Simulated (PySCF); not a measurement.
# Dy(mal)3: forces at shaken geometries

How stiff is Dy(mal)3? Its atoms are displaced at random by several amounts. The species was built from a template and needn't be a known compound.

Method: TPSS, Dy lcecp-1-SVP with ECP55, O def2-SVP, C def2-SVP, H def2-SVP; scalar-relativistic core potentials, no spin–orbit coupling; program: PySCF 2.14.0.

3 further runs of the same task are left out: 2 for a known fault of the program, 1 that didn't finish. Runs told in other sessions of the task aren't counted.

## 1. Where the work starts

25 atoms, charge 0, spin multiplicity 1.

Bond lengths: Dy1–O2 2.296 Å, Dy1–O3 2.296 Å, Dy1–O10 2.296 Å, Dy1–O11 2.296 Å, Dy1–O18 2.296 Å, Dy1–O19 2.296 Å, O2–C4 1.275 Å, O3–C5 1.275 Å, C4–C6 1.408 Å, C4–H7 1.111 Å, C5–C6 1.408 Å, C5–H8 1.111 Å, C6–H9 1.094 Å, O10–C12 1.275 Å, O11–C13 1.275 Å, C12–C14 1.408 Å, C12–H15 1.111 Å, C13–C14 1.408 Å and more. Angles: O2–Dy1–O3 75.3°, O2–Dy1–O10 93.6°, O2–Dy1–O11 163.0°, O2–Dy1–O18 93.6°, O2–Dy1–O19 99.9°, O3–Dy1–O10 99.9°, O3–Dy1–O11 93.6°, O3–Dy1–O18 163.0°, O3–Dy1–O19 93.6°, O10–Dy1–O11 75.3°, O10–Dy1–O18 93.6°, O10–Dy1–O19 163.0°, O11–Dy1–O18 99.9°, O11–Dy1–O19 93.6°, O18–Dy1–O19 75.3°, Dy1–O2–C4 134.9°, Dy1–O3–C5 134.9°, O2–C4–C6 126.0° and more.

Geometry (Å):

```xyz
25
charge 0, multiplicity 1
Dy    0.0000    0.0000    0.0000
O     1.8176   -0.6568    1.2401
O     1.8176    0.6567   -1.2401
C     3.0822   -0.5807    1.0927
C     3.0822    0.5806   -1.0927
C     3.7544    0.0000    0.0000
H     3.7031   -1.0150    1.9048
H     3.7031    1.0149   -1.9048
H     4.8484    0.0000    0.0000
O    -0.3400    1.9024    1.2401
O    -1.4775    1.2457   -1.2401
C    -1.0382    2.9596    1.0927
C    -2.0440    2.3790   -1.0927
C    -1.8772    3.2514    0.0000
H    -0.9726    3.7145    1.9048
H    -2.7305    2.6995   -1.9048
H    -2.4242    4.1989    0.0000
O    -1.4776   -1.2457    1.2401
O    -0.3400   -1.9024   -1.2401
C    -2.0440   -2.3790    1.0927
C    -1.0383   -2.9596   -1.0927
C    -1.8772   -3.2514    0.0000
H    -2.7305   -2.6995    1.9048
H    -0.9726   -3.7144   -1.9048
H    -2.4242   -4.1989    0.0000
```

Formal oxidation states: Dy +3. Ligands: mal is a β-dialdehyde anion (malondialdehyde). Each metal's 9 4f electrons lie in its core potential, so multiplicities, spins and levels count the valence alone. An earlier session relaxed this geometry at TPSS, Dy lcecp-1-SVP with ECP55, O def2-SVP, C def2-SVP, H def2-SVP (singlet, point group D3).

Its energy there is -836.610649 Eh.

## 2. Atoms moved at random, σ = 0.03 Å

The input, run.py (the lines that set the calculation):

```python
mol = gto.M(atom='''
Dy     0.00906     0.02583     0.03980
O      1.82276    -0.65965     1.22416
O      1.81512     0.63769    -1.25384
C      3.08073    -0.60300     1.14763
C      3.08284     0.59694    -1.06099
C      3.71503     0.04070    -0.03320
H      3.64753    -1.00571     1.91176
H      3.69933     1.03738    -1.93012
H      4.84783    -0.00133     0.03797
O     -0.32551     1.90931     1.20962
O     -1.44750     1.25762    -1.24334
C     -1.04246     2.99418     1.06753
C     -2.09514     2.34934    -1.13523
C     -1.84857     3.22887     0.03224
H     -0.93358     3.74532     1.91722
H     -2.72446     2.70407    -1.92370
H     -2.43087     4.23038    -0.01866
O     -1.40917    -1.20679     1.22307
O     -0.38359    -1.95999    -1.22312
C     -2.07238    -2.42448     1.09075
C     -1.04002    -2.95243    -1.11696
C     -1.86209    -3.26962     0.01962
H     -2.75931    -2.71516     1.91355
H     -0.94534    -3.71818    -1.95597
H     -2.40026    -4.24128     0.06022''',
    basis={'Dy': 'lcecp-1-SVP', 'O': 'def2-SVP', 'C': 'def2-SVP', 'H': 'def2-SVP'},
    ecp={'Dy': 'lcecp-1-SVP'},
    charge=0, spin=0)
mf = dft.RKS(mol, xc='TPSS')
mf.grids.atom_grid = (50, 194)  # f atoms: unpruned, at least (60, 302)
mf = mf.density_fit()  # fitting sets: Dy AutoAux, O def2-universal-JKFIT, C def2-universal-JKFIT, H def2-universal-JKFIT
mf.conv_tol = 1e-08; mf.max_cycle = 55
mf.kernel(dm0)  # dm0: the density of the relaxed state
```

Launch:

```sh
> OMP_NUM_THREADS=8 python run.py
```

Log:

```text
init E= -836.5111866675
  HOMO = -0.231173272254895  LUMO = -0.120355316118523  gap/eV = 3.01551
cycle= 1 E= -836.503061906883  delta_E= 0.00812  |g|= 0.44  |ddm|= 0.931
  HOMO = -0.120898469869612  LUMO = -0.0933953360468907  gap/eV = 0.74840
cycle= 2 E= -835.750854336791  delta_E= 0.752  |g|= 1.75  |ddm|= 2.14
  HOMO = -0.203050391146938  LUMO = -0.0906230293895907  gap/eV = 3.05930
cycle= 3 E= -836.542460888764  delta_E= -0.792  |g|= 0.249  |ddm|= 1.65
  HOMO = -0.205812629994595  LUMO = -0.0946606692215552  gap/eV = 3.02460
cycle= 4 E= -836.554352909877  delta_E= -0.0119  |g|= 0.134  |ddm|= 0.322
  HOMO = -0.208268468226637  LUMO = -0.096868895927327  gap/eV = 3.03134
cycle= 5 E= -836.557310891855  delta_E= -0.00296  |g|= 0.0622  |ddm|= 0.166
  HOMO = -0.208317722454563  LUMO = -0.096231819454863  gap/eV = 3.05001
cycle= 6 E= -836.558200511153  delta_E= -0.00089  |g|= 0.018  |ddm|= 0.0734
  HOMO = -0.207925393343572  LUMO = -0.0957334994417746  gap/eV = 3.05290
cycle= 7 E= -836.558284756015  delta_E= -8.42e-05  |g|= 0.00629  |ddm|= 0.0234
  HOMO = -0.207928113178923  LUMO = -0.0956987673315413  gap/eV = 3.05392
cycle= 8 E= -836.558293630897  delta_E= -8.87e-06  |g|= 0.00208  |ddm|= 0.00696
  HOMO = -0.20795940375773  LUMO = -0.0957247852483209  gap/eV = 3.05406
cycle= 9 E= -836.558294411204  delta_E= -7.8e-07  |g|= 0.000954  |ddm|= 0.00247
  HOMO = -0.207981517515858  LUMO = -0.0957656901493165  gap/eV = 3.05355
cycle= 10 E= -836.558294554489  delta_E= -1.43e-07  |g|= 0.00059  |ddm|= 0.00147
  HOMO = -0.207983817950469  LUMO = -0.0957557434549641  gap/eV = 3.05388
cycle= 11 E= -836.558294639492  delta_E= -8.5e-08  |g|= 0.000124  |ddm|= 0.000663
  HOMO = -0.207978231775737  LUMO = -0.0957489296408534  gap/eV = 3.05391
cycle= 12 E= -836.558294642756  delta_E= -3.26e-09  |g|= 4.87e-05  |ddm|= 0.000177
  HOMO = -0.207979996709424  LUMO = -0.095752039458757  gap/eV = 3.05388
Extra cycle  E= -836.558294638895  delta_E= 3.86e-09  |g|= 0.00014  |ddm|= 0.000178
converged SCF energy = -836.558294638895
```

Wall time 26 s (8 threads of Arm Neoverse V2, shared host).

It gives: E = -836.558295 Eh (+1.425 eV from the relaxed state), HOMO -5.66 eV, LUMO -2.61 eV, Mulliken charge on Dy1 +1.18 e, largest force component 5.267 eV/Å. 

```csv
atom,Fx,Fy,Fz (eV/Å)
Dy1,-0.068,-0.052,-0.141
O2,-0.317,-0.414,0.802
O3,-0.389,0.049,0.242
C4,-1.281,2.622,-4.884
C5,-1.120,1.532,-3.888
C6,3.113,-2.725,5.267
H7,1.736,-1.136,2.101
H8,-0.398,-0.371,1.017
H9,-1.138,0.312,-0.448
O10,-0.392,0.799,0.089
O11,-0.942,0.188,-0.721
C12,2.612,-1.333,2.950
C13,2.873,0.306,3.386
C14,-4.023,1.914,-4.275
H15,-0.188,-0.465,-0.818
H16,-0.926,0.197,-0.979
H17,0.888,-1.483,0.266
O18,-2.292,-3.407,-0.043
O19,2.757,4.459,-0.700
C20,2.333,3.485,0.300
C21,-2.216,-4.405,0.502
C22,-0.730,-0.955,-0.153
H23,0.215,0.231,-0.142
H24,-0.361,0.229,0.545
H25,0.256,0.424,-0.278
```

## 3. Atoms moved at random, σ = 0.06 Å

The input, run.py (the lines that set the calculation):

```python
mol = gto.M(atom='''
Dy     0.02069    -0.00347     0.00866
O      1.76530    -0.64423     1.26494
O      1.76128     0.74934    -1.20752
C      3.16107    -0.62456     1.06429
C      3.09624     0.61765    -1.07859
C      3.74482     0.01068    -0.02960
H      3.71400    -1.00683     1.92445
H      3.76938     0.99188    -1.99033
H      4.86883     0.02795    -0.04176
O     -0.43485     1.90560     1.22356
O     -1.51358     1.26919    -1.23803
C     -1.10906     2.88903     1.15095
C     -2.04398     2.38778    -1.11021
C     -1.90743     3.18573     0.07871
H     -0.93803     3.75476     1.90925
H     -2.66983     2.70261    -1.85243
H     -2.40121     4.10176     0.04226
O     -1.50650    -1.28636     1.26542
O     -0.33610    -2.06134    -1.22539
C     -2.04578    -2.42734     1.04635
C     -0.97764    -2.88081    -1.17716
C     -1.81131    -3.20086     0.05311
H     -2.71113    -2.65072     1.88504
H     -1.04196    -3.65784    -1.86615
H     -2.45321    -4.14961    -0.09984''',
    basis={'Dy': 'lcecp-1-SVP', 'O': 'def2-SVP', 'C': 'def2-SVP', 'H': 'def2-SVP'},
    ecp={'Dy': 'lcecp-1-SVP'},
    charge=0, spin=0)
mf = dft.RKS(mol, xc='TPSS')
mf.grids.atom_grid = (50, 194)  # f atoms: unpruned, at least (60, 302)
mf = mf.density_fit()  # fitting sets: Dy AutoAux, O def2-universal-JKFIT, C def2-universal-JKFIT, H def2-universal-JKFIT
mf.conv_tol = 1e-08; mf.max_cycle = 55
mf.kernel(dm0)  # dm0: the density of the relaxed state
```

Launch:

```sh
> OMP_NUM_THREADS=8 python run.py
```

Log:

```text
init E= -836.583971175402
  HOMO = -0.196022772952591  LUMO = -0.16053790989049  gap/eV = 0.96559
cycle= 1 E= -836.368494969669  delta_E= 0.215  |g|= 0.482  |ddm|= 1.27
  HOMO = -0.136773917450266  LUMO = -0.100799003126165  gap/eV = 0.97893
cycle= 2 E= -835.797398363524  delta_E= 0.571  |g|= 1.59  |ddm|= 2.17
  HOMO = -0.188802228123369  LUMO = -0.116040367439162  gap/eV = 1.97995
cycle= 3 E= -836.411155545976  delta_E= -0.614  |g|= 0.275  |ddm|= 1.73
  HOMO = -0.18448529815801  LUMO = -0.128751557364051  gap/eV = 1.51659
cycle= 4 E= -836.425688937778  delta_E= -0.0145  |g|= 0.123  |ddm|= 0.385
  HOMO = -0.183735767648995  LUMO = -0.133060944788408  gap/eV = 1.37893
cycle= 5 E= -836.427816962488  delta_E= -0.00213  |g|= 0.0701  |ddm|= 0.172
  HOMO = -0.185127153108913  LUMO = -0.130950548806769  gap/eV = 1.47422
cycle= 6 E= -836.428953733267  delta_E= -0.00114  |g|= 0.026  |ddm|= 0.0886
  HOMO = -0.18519922447812  LUMO = -0.130064268214618  gap/eV = 1.50030
cycle= 7 E= -836.429115016203  delta_E= -0.000161  |g|= 0.00672  |ddm|= 0.0318
  HOMO = -0.185235756539511  LUMO = -0.130212581049555  gap/eV = 1.49726
cycle= 8 E= -836.42912391278  delta_E= -8.9e-06  |g|= 0.00259  |ddm|= 0.00775
  HOMO = -0.185181528586451  LUMO = -0.130302714530806  gap/eV = 1.49333
cycle= 9 E= -836.429125274027  delta_E= -1.36e-06  |g|= 0.000854  |ddm|= 0.0031
  HOMO = -0.185202901912191  LUMO = -0.130316417774303  gap/eV = 1.49354
cycle= 10 E= -836.429125440878  delta_E= -1.67e-07  |g|= 0.000337  |ddm|= 0.00116
  HOMO = -0.185219295145041  LUMO = -0.13030806290562  gap/eV = 1.49421
cycle= 11 E= -836.429125463494  delta_E= -2.26e-08  |g|= 0.000147  |ddm|= 0.000438
  HOMO = -0.185217078721095  LUMO = -0.130305308877258  gap/eV = 1.49423
cycle= 12 E= -836.429125468266  delta_E= -4.77e-09  |g|= 3.59e-05  |ddm|= 0.000164
  HOMO = -0.185211558208181  LUMO = -0.130306757239957  gap/eV = 1.49404
Extra cycle  E= -836.429125466711  delta_E= 1.56e-09  |g|= 9.04e-05  |ddm|= 0.000121
converged SCF energy = -836.429125466711
```

It took 28 s on 8 threads of Arm Neoverse V2, shared host.

Result: E = -836.429125 Eh (+4.940 eV from the relaxed state), HOMO -5.04 eV, LUMO -3.55 eV, Mulliken charge on Dy1 +1.20 e, largest force component 23.299 eV/Å. 

```csv
atom,Fx,Fy,Fz (eV/Å)
Dy1,-1.537,-0.025,0.864
O2,4.946,-0.279,-0.724
O3,3.770,-0.319,0.052
C4,-5.640,0.934,0.808
C5,-2.792,1.153,-2.946
C6,2.107,-0.723,1.037
H7,0.341,-0.316,-0.040
H8,-1.399,-0.426,1.709
H9,-0.857,-0.077,-0.108
O10,3.752,-5.518,1.022
O11,1.337,-2.306,-0.575
C12,-1.455,5.449,0.467
C13,1.375,0.491,4.587
C14,-0.973,-0.844,-2.555
H15,-0.440,-1.056,-0.388
H16,-2.088,1.360,-2.719
H17,-1.058,1.939,0.128
O18,1.722,2.341,-0.710
O19,18.018,23.299,-2.521
C20,-0.977,3.235,4.874
C21,-17.747,-20.646,6.542
C22,-0.510,-5.776,-6.682
H23,-0.656,-0.905,0.057
H24,-0.182,-2.200,-2.654
H25,0.941,1.213,0.474
```

## 4. Atoms moved at random, σ = 0.03 Å

The input, run.py (the lines that set the calculation):

```python
mol = gto.M(atom='''
Dy     0.00598    -0.02280    -0.02575
O      1.81294    -0.64804     1.20102
O      1.83571     0.64599    -1.20846
C      3.00844    -0.56564     1.14997
C      3.06635     0.63638    -1.08898
C      3.78573    -0.02124    -0.04662
H      3.70445    -1.00422     1.93853
H      3.70813     0.98941    -1.87208
H      4.88082     0.01903     0.01447
O     -0.32848     1.87326     1.21704
O     -1.44487     1.29057    -1.22142
C     -1.09823     2.95932     1.07796
C     -2.08324     2.39060    -1.07176
C     -1.87607     3.22993     0.01869
H     -0.93621     3.67502     1.89407
H     -2.72182     2.71034    -1.96203
H     -2.39736     4.18720    -0.00177
O     -1.49508    -1.22652     1.24371
O     -0.30912    -1.89694    -1.23027
C     -2.01176    -2.39517     1.08900
C     -1.03507    -2.95712    -1.09331
C     -1.87986    -3.28801     0.01141
H     -2.76640    -2.69895     1.89329
H     -0.97938    -3.65391    -1.92639
H     -2.44561    -4.22847    -0.00032''',
    basis={'Dy': 'lcecp-1-SVP', 'O': 'def2-SVP', 'C': 'def2-SVP', 'H': 'def2-SVP'},
    ecp={'Dy': 'lcecp-1-SVP'},
    charge=0, spin=0)
mf = dft.RKS(mol, xc='TPSS')
mf.grids.atom_grid = (50, 194)  # f atoms: unpruned, at least (60, 302)
mf = mf.density_fit()  # fitting sets: Dy AutoAux, O def2-universal-JKFIT, C def2-universal-JKFIT, H def2-universal-JKFIT
mf.conv_tol = 1e-08; mf.max_cycle = 55
mf.kernel(dm0)  # dm0: the density of the relaxed state
```

Launch:

```sh
> OMP_NUM_THREADS=8 python run.py
```

Log:

```text
init E= -836.559428993969
  HOMO = -0.219215386985583  LUMO = -0.110818498354525  gap/eV = 2.94963
cycle= 1 E= -836.545156961532  delta_E= 0.0143  |g|= 0.343  |ddm|= 0.677
  HOMO = -0.170256042924797  LUMO = -0.0956253504474029  gap/eV = 2.03080
cycle= 2 E= -836.365064201807  delta_E= 0.18  |g|= 0.943  |ddm|= 1.29
  HOMO = -0.189686187133027  LUMO = -0.0969442563131235  gap/eV = 2.52364
cycle= 3 E= -836.568378602649  delta_E= -0.203  |g|= 0.159  |ddm|= 0.945
  HOMO = -0.194326489452476  LUMO = -0.0976708312033521  gap/eV = 2.63013
cycle= 4 E= -836.573549717163  delta_E= -0.00517  |g|= 0.0563  |ddm|= 0.201
  HOMO = -0.19627580215753  LUMO = -0.0983341816150283  gap/eV = 2.66513
cycle= 5 E= -836.574148585555  delta_E= -0.000599  |g|= 0.0245  |ddm|= 0.0739
  HOMO = -0.195742900584228  LUMO = -0.0982318766540136  gap/eV = 2.65341
cycle= 6 E= -836.574285480607  delta_E= -0.000137  |g|= 0.00834  |ddm|= 0.0302
  HOMO = -0.195459335729867  LUMO = -0.0980405955573243  gap/eV = 2.65090
cycle= 7 E= -836.574300915036  delta_E= -1.54e-05  |g|= 0.00345  |ddm|= 0.0116
  HOMO = -0.19547137884137  LUMO = -0.0980390558862224  gap/eV = 2.65127
cycle= 8 E= -836.574303331544  delta_E= -2.42e-06  |g|= 0.00113  |ddm|= 0.0038
  HOMO = -0.195495542424373  LUMO = -0.0980611732901642  gap/eV = 2.65132
cycle= 9 E= -836.574303599332  delta_E= -2.68e-07  |g|= 0.00037  |ddm|= 0.00129
  HOMO = -0.195505180189215  LUMO = -0.0980652922773509  gap/eV = 2.65147
cycle= 10 E= -836.57430362849  delta_E= -2.92e-08  |g|= 0.000124  |ddm|= 0.00045
  HOMO = -0.195505667738328  LUMO = -0.0980674545504612  gap/eV = 2.65143
cycle= 11 E= -836.574303632234  delta_E= -3.74e-09  |g|= 3.79e-05  |ddm|= 0.000166
  HOMO = -0.195503181612467  LUMO = -0.0980659685620089  gap/eV = 2.65140
Extra cycle  E= -836.574303630675  delta_E= 1.56e-09  |g|= 8.89e-05  |ddm|= 0.000124
converged SCF energy = -836.574303630675
```

It took 25 s on 8 threads of Arm Neoverse V2, shared host.

Result: E = -836.574304 Eh (+0.989 eV from the relaxed state), HOMO -5.32 eV, LUMO -2.67 eV, Mulliken charge on Dy1 +1.20 e, largest force component 7.137 eV/Å. 

```csv
atom,Fx,Fy,Fz (eV/Å)
Dy1,-0.180,0.780,0.076
O2,-4.363,-0.415,0.989
O3,-2.793,0.518,-0.454
C4,7.137,0.728,-3.000
C5,2.999,-2.103,1.794
C6,-2.170,-0.054,2.249
H7,-0.793,0.251,-0.054
H8,0.456,0.951,-1.236
H9,-0.145,-0.018,-0.064
O10,-1.566,1.639,-0.226
O11,-0.667,0.037,-0.226
C12,3.869,-2.882,2.140
C13,0.844,-0.898,-1.519
C14,-2.254,1.520,-1.446
H15,-0.344,0.341,0.096
H16,0.287,-0.139,0.957
H17,-0.175,0.164,0.112
O18,0.009,-0.982,-0.336
O19,-0.748,-0.933,0.191
C20,-1.274,0.493,1.081
C21,0.024,0.576,0.647
C22,1.024,0.663,-0.807
H23,0.740,0.158,-0.508
H24,-0.040,-0.549,-0.493
H25,0.126,0.153,0.035
```

## 5. Results

| σ (Å) | energy rise (eV) | harmonic estimate −½ F·u (eV) | largest force component (eV/Å) |
| --- | --- | --- | --- |
| 0.03 | 1.425 | 1.423 | 5.27 |
| 0.06 | 4.940 | 5.650 | 23.30 |
| 0.03 | 0.989 | 0.979 | 7.14 |

Every displacement raises the energy. For a harmonic well the rise equals −½ F·u; the two differ by at most 14 % here (a move with σ = 0.06 Å), from anharmonicity, the grid and the small forces left at the relaxed point. The bases are small and lack diffuse functions. Spin–orbit coupling is left out. The core potential fixes the 4f count, so no charge can pass from the ligands into that shell.
